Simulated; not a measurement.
# MoI3: one candidate structure, part 2 of 2

Where does MoI3 go from the start given, Cu3Au (L1_2) type (Pm-3m, No. 221)?

DFT PBE, scalar-relativistic, plane waves, PAW. The steps go on from the part before.

## Step 5: Changing settings: ecutwfc 33.1 Ry, occupations.width 0.15

input.yaml reads:

```yaml
crystal:
  lattice:
    - [5.0846712925, 0.0, 0.0]
    - [0.0, 5.0846712925, 0.0]
    - [0.0, 0.0, 5.0846712925]
  atoms:
    - { symbol: Mo, position: [0.0, 0.0, 0.0], spin: 4.33 }
    - { symbol: I, position: [0.0, 0.5, 0.5], spin: -0.38 }
    - { symbol: I, position: [0.5, 0.0, 0.5], spin: -0.38 }
    - { symbol: I, position: [0.5, 0.5, 0.0], spin: -0.38 }
basis:
  ecutwfc: "33.1 Ry"
kpoints:
  mp_grid: { grid: [10, 10, 10] }
hamiltonian:
  xc: pbe
scf:
  occupations: { method: gaussian, width: 0.15 }
output:
  forces: true
  eigenvalues: true
  stress: true
magnetization:
  spin_polarized: true
```

Launch:

```bash
$ dft run input.yaml --threads 1 --pin off --max-ram 2560MiB --backend cpu --events-out ev --progress --plain --runs-dir out
```

The log of the run:

```text
Warning: RAYON_NUM_THREADS=1 ignored (pool sized by the plan → 1); use --threads N
Engine: dft, aarch64-unknown-linux-gnu
Pseudopotentials: kind: paw
Pseudopotential: Mo, paw, valence charge 14, recommended cutoff 420 eV (normal), Mo.paw
Pseudopotential: I, paw, valence charge 17, recommended cutoff 420 eV (normal), I.paw
Functional definition: PBE
  parameter kappa = 0.804
  parameter beta = 0.06672455060314922
  exchange = pbe_x(kappa = kappa, mu = beta*pi^2/3)
  correlation = pbe_c(beta = beta)
Crystal: 4 atoms, lattice volume = 131.458 Å³
Basis set: ecut = 450.3484423711014 eV, 2897 PW (Γ), exchange–correlation on 72×72×72 points (8 copies of the dense FFT grid, shifted against one another)
Bands: 43, of which v1, the nominal top of the filled ones, is band 33 counted from 1 (32 counted from 0)
Symmetry: 48 space group operations
Space group: Pm-3m (ITA 221), of the structure as read, at distance tolerance 5.1e-5 Å
Magnetic group: BNS 221.92 (UNI 1594), of the structure as read, at distance tolerance 5.1e-5 Å
k-points: 56 of 1000
Non-local potential: Mo, projectors of the file, l = 0: 3, l = 1: 2, l = 2: 2, l = 3: 1
Non-local potential: I, projectors of the file, l = 0: 2, l = 1: 2, l = 2: 2, l = 3: 2
PAW form: soft (Blöchl's): semilocal exchange-correlation on the pseudo side does not see the compensation charge
PAW one-centre angular grid: Mo, 590 points (default); XC on 64 Gauss nodes
PAW one-centre angular grid: I, 590 points (default); XC on 64 Gauss nodes
Initial density: superposition of atomic densities (chi_scale 0.1, normalization cell, long waves kept (reshape's long-wave potential 0.00 eV rms))
Starting moments: Σ|m| = 5.47 μB on 4 of 4 sites
Initial wavefunctions: pseudopotential atomic-orbital guess
Functional: x = pbe(κ = 0.804, μ = 0.2195149727645171), c = pbe(β = 0.06672455060314922)
iter 1 solved again at ethr=3.87e-4 eV; its pass at ethr=3.10e-3 eV (dr2=2.52e-1 eV) is discarded
SCF iter   1: F=—  HF=-27490.273302 eV  |F-HF|=—  |Δ(HF+E_count)|=         —  Δρ=8.74e-3 (↑8.74e-3 ↓6.38e-3)  dr2=2.51e-1  dr2_m=1.94e-2  M=3.449 μB ∫|m|=5.225 μB  β_m=0.30  ethr=3.87e-4  ⟨swp⟩=2.0  Hψ=27282  notcnv=0
Mixer restart at iter 1: flushing history
preconditioner: auto → Kerker (q_TF=auto, 2.426 Å⁻¹)  [metal: Δε(μ)=0.004 eV  Ē_g=8.773 eV  σ=0.150 eV  W_gap=0.01  n_scr=26 (ndim 8)  ℏωp=16.8 eV  f_vac=0.000  D(μ)=6.25/eV (n_scr^D=56)]
spin=Collinear: Kerker preconditioning applied to the charge; magnetization (m = ρ↑ − ρ↓) channel mixes plain (no charge-response kernel on spin).
SCF iter   2: F=—  HF=-27490.225445 eV  |F-HF|=—  |Δ(HF+E_count)|=   4.79e-2  Δρ=5.36e-3 (↑5.36e-3 ↓4.53e-3)  dr2=1.11e-1  dr2_m=6.08e-3  M=3.405 μB ∫|m|=5.215 μB  β_m=0.57  ethr=3.86e-4  ⟨swp⟩=1.0  Hψ=4841  notcnv=0
SCF iter   3: F=—  HF=-27490.215144 eV  |F-HF|=—  |Δ(HF+E_count)|=   1.03e-2  Δρ=2.16e-3 (↑2.16e-3 ↓1.30e-3)  dr2=3.33e-2  dr2_m=7.69e-4  M=3.306 μB ∫|m|=5.199 μB  β_m=0.78  ethr=1.70e-4  ⟨swp⟩=2.7  Hψ=8849  notcnv=0
SCF iter   4: F=—  HF=-27490.221454 eV  |F-HF|=—  |Δ(HF+E_count)|=   6.31e-3  Δρ=1.07e-3 (↑1.07e-3 ↓7.99e-4)  dr2=3.23e-3  dr2_m=4.92e-4  M=3.303 μB ∫|m|=5.248 μB  β_m=0.89  ethr=5.12e-5  ⟨swp⟩=2.0  Hψ=6149  notcnv=0
SCF iter   5: F=—  HF=-27490.222936 eV  |F-HF|=—  |Δ(HF+E_count)|=   1.48e-3  Δρ=6.30e-4 (↑6.30e-4 ↓2.47e-4)  dr2=9.27e-4  dr2_m=1.20e-4  M=3.309 μB ∫|m|=5.282 μB  β_m=0.95  ethr=4.97e-6  ⟨swp⟩=2.0  Hψ=7641  notcnv=0
SCF iter   6: F=—  HF=-27490.223484 eV  |F-HF|=—  |Δ(HF+E_count)|=   5.48e-4  Δρ=2.23e-4 (↑2.23e-4 ↓6.07e-5)  dr2=1.32e-4  dr2_m=1.38e-5  M=3.307 μB ∫|m|=5.287 μB  β_m=0.97  ethr=1.43e-6  ⟨swp⟩=2.7  Hψ=8121  notcnv=0
SCF iter   7: F=—  HF=-27490.223523 eV  |F-HF|=—  |Δ(HF+E_count)|=   3.91e-5  Δρ=5.02e-5 (↑5.02e-5 ↓2.80e-5)  dr2=2.14e-5  dr2_m=6.68e-7  M=3.304 μB ∫|m|=5.287 μB  β_m=0.97  ethr=2.03e-7  ⟨swp⟩=2.0  Hψ=6249  notcnv=0
SCF iter   8: F=—  HF=-27490.223525 eV  |F-HF|=—  |Δ(HF+E_count)|=   1.35e-6  Δρ=3.66e-5 (↑3.66e-5 ↓1.48e-5)  dr2=8.74e-6  dr2_m=3.59e-7  M=3.304 μB ∫|m|=5.288 μB  β_m=0.98  ethr=3.30e-8  ⟨swp⟩=1.0  Hψ=4816  notcnv=0
SCF iter   9: F=—  HF=-27490.223524 eV  |F-HF|=—  |Δ(HF+E_count)|=   6.95e-7  Δρ=1.84e-6 (↑1.62e-6 ↓1.84e-6)  dr2=1.08e-8  dr2_m=2.15e-9  M=3.304 μB ∫|m|=5.290 μB  β_m=0.99  ethr=1.35e-8  ⟨swp⟩=1.7  Hψ=5177  notcnv=0
SCF iter  10: F=-27490.223524 eV  HF=-27490.223524 eV  |F-HF|=1.39e-8  |Δ(HF+E_count)|=   2.43e-9  Δρ=1.82e-6 (↑1.82e-6 ↓5.38e-7)  dr2=1.87e-8  dr2_m=7.15e-10  M=3.304 μB ∫|m|=5.290 μB  ethr=1.66e-11  ⟨swp⟩=5.8  Hψ=20016  notcnv=0
SCF 1 converged in 10 iterations: F = -27490.223524 eV  dr2 = 1.87e-8
SCF converged after 10 iterations
Magnetization: 3.3040 μB (34.1520 up, 30.8480 down)
Absolute magnetization: 5.2922 μB (∫|ρ↑−ρ↓|, with the PAW one-centre terms)
Spin contamination: 0.9189 ħ² per cell (⟨S²⟩ above its minimum at these occupations)
Per-site moments (μB) at R_I (Å): [(3.9305750415453407, 1.4831047898004186), (-0.31618118977578435, 1.4831047898004186), (-0.3161811897757851, 1.4831047898004186), (-0.31618118977578463, 1.4831047898004186)]
Free energy (F): -27490.223524 eV
Harris-Foulkes:  -27490.223524 eV  (|F-HF|=1.39e-8)
Internal energy: -27490.154697 eV  (E = F + TS)
E sigma→0 (E₀):  -27490.189111 eV
Entropy (-TS):   -0.068827 eV (-17.207 meV/atom)
Fermi energy:    8.618602 eV
--- Per-component energies (eV) ---
  E_band       = -1235.911382
  E_kinetic    = 1005.268394
  E_local      = -6440.148779  (includes V_loc(G=0)·N_el)
  E_nonlocal   = -126.391335
  E_hartree    = 3161.702614
  E_xc         = -563.881291
  E_vxc        = -609.484887  (∫ρ·V_xc dr)
  E_paw        = -17647.872808  (= ΣΔE_a)
  E_vpaw       = -1388.561003  (= ΣTr[D̂ρ^β])
  E_aug_tail   = 0.000008  (compensation charges beyond the density's cutoff)
  E_ewald      = -6878.831500
  E_smearing   = -0.068827  (= −TS)
  E_closure    = 0.000000  (closes the sum)
  Σ components = -27490.223524   (vs F -27490.223524, Δ=0.00e0)
--- Forces (eV/Å), atoms counted from 1 ---
  atom   1  Mo    -0.00000000     0.00000000    -0.00000000
  atom   2  I      0.00000000    -0.00000000     0.00000000
  atom   3  I     -0.00000000    -0.00000000    -0.00000000
  atom   4  I     -0.00000000    -0.00000000     0.00000000
  max |Σ_I F_I| component: 1.84e-29 eV/Å
--- Stress (GPa, compression-positive) ---
       -0.000225      -0.000000       0.000000
       -0.000000      -0.000225       0.000000
        0.000000       0.000000      -0.000225
  P = ⅓ Tr σ = -0.0002 GPa (-0.002 kbar)
--- Band table (eV; the first three rows and the last of 112) ---
  k-point 0 ↑: bands = ["-53.2320", "-36.2765", "-36.2765", "-36.2742", "-36.2742", "-36.2742", "-36.2717", "-36.2290", "-36.2290", "-36.2290", "-36.2194", "-36.2194", "-36.2194", "-36.2093", "-36.2050", "-36.2050", "-27.4419", "-27.4419", "-27.4419", "-4.8377", "-2.9575", "-2.9575", "4.5221", "4.5221", "4.5221", "7.1851", "7.1851", "7.1851", "7.2343", "7.2343", "7.3243", "7.3243", "7.3243", "8.2540", "8.6993", "8.6993", "8.6993", "14.0013", "14.5789", "14.5789", "15.0235", "15.0235", "15.0235"]
  k-point 1 ↑: bands = ["-53.2320", "-36.2765", "-36.2764", "-36.2742", "-36.2742", "-36.2742", "-36.2718", "-36.2290", "-36.2288", "-36.2288", "-36.2197", "-36.2197", "-36.2194", "-36.2092", "-36.2051", "-36.2050", "-27.4420", "-27.4419", "-27.4419", "-4.8040", "-3.0110", "-2.9531", "4.5507", "4.5507", "4.5529", "6.7241", "6.9089", "6.9089", "7.2547", "7.3270", "7.6171", "7.6171", "7.6925", "8.1078", "8.6306", "8.6306", "8.8376", "14.2000", "14.3877", "14.7155", "15.0218", "15.0519", "15.0519"]
  k-point 2 ↑: bands = ["-53.2320", "-36.2765", "-36.2761", "-36.2742", "-36.2742", "-36.2742", "-36.2721", "-36.2290", "-36.2281", "-36.2281", "-36.2203", "-36.2203", "-36.2194", "-36.2090", "-36.2053", "-36.2050", "-27.4421", "-27.4419", "-27.4419", "-4.7059", "-3.1603", "-2.9413", "4.6305", "4.6305", "4.6464", "6.2891", "6.6218", "6.6218", "7.2992", "7.3341", "7.7474", "7.8785", "7.8785", "8.1168", "8.5341", "8.5341", "9.2389", "13.8568", "14.6750", "14.8365", "14.8365", "15.0173", "15.1217"]
  k-point 55 ↓: bands = ["-50.8722", "-36.3208", "-36.3205", "-36.3205", "-36.3205", "-36.3185", "-36.3185", "-36.2699", "-36.2699", "-36.2699", "-36.2679", "-36.2679", "-36.2679", "-36.2515", "-36.2515", "-36.2515", "-24.8097", "-24.8097", "-24.8097", "-3.8218", "-3.8218", "-3.8218", "3.4279", "4.1240", "4.1240", "4.1240", "8.5528", "8.5528", "8.5528", "8.7520", "8.7520", "9.3827", "10.2136", "10.2136", "10.2136", "10.4045", "10.4045", "15.8974", "15.8974", "15.8974", "17.2086", "17.2086", "17.2086"]
```

It took 49 s on 1 thread of Arm Neoverse V1, shared host; peak memory 0.72 GiB.

```tsv
run	ending	energy change	pressure (GPa)	gap (eV)	abs. moment (μB)	force (eV/Å)	cycles	time
step 4	converged	0	0.0	0.00	5.36	0.00	-	2.4 min
variant	converged	-0.8 meV/atom (σ→0)	0.0	0.00	5.29	0.00	10	49 s
```

Changing the cutoff and smearing moves the energy by -0.8 meV/atom (σ→0 values), and the absolute moment goes from 5.36 to 5.29 μB. More than one kind of setting changed, and this run alone doesn't tell their shares apart.

## Step 6: Ranking

What follows sums up all 2 parts.

Formation energies count from the elements, computed with the same settings in runs not shown here.

Rows marked E are candidates relaxed earlier by the same steps.

| candidate | start | space group at the end | atoms | volume (Å³/atom) | energy above the lowest (meV/atom) | gap on the mesh (eV) | formation energy (eV/atom) | largest moment (μB) |
| --- | --- | --- | --- | --- | --- | --- | --- | --- |
| E1 | ReO3 type (Pm-3m, No. 221) | Pm-3m | 4 | 45.06 | 0.0 | 0.00 | +0.200 | 2.30 |
| A | Cu3Au (L1_2) type (Pm-3m, No. 221) | Pm-3m | 4 | 32.86 | 940.1 | 0.00 | +1.141 | 3.93 |

In words: E1 (Pm-3m) is lowest, 940 meV/atom under A. Other structures, not tried here, may lie lower. The lowest formation energy here, +0.20 eV/atom, is positive, so the elements lie lower than the structures tried; another structure of the compound can lie lower. The runs treat I without spin-orbit coupling.
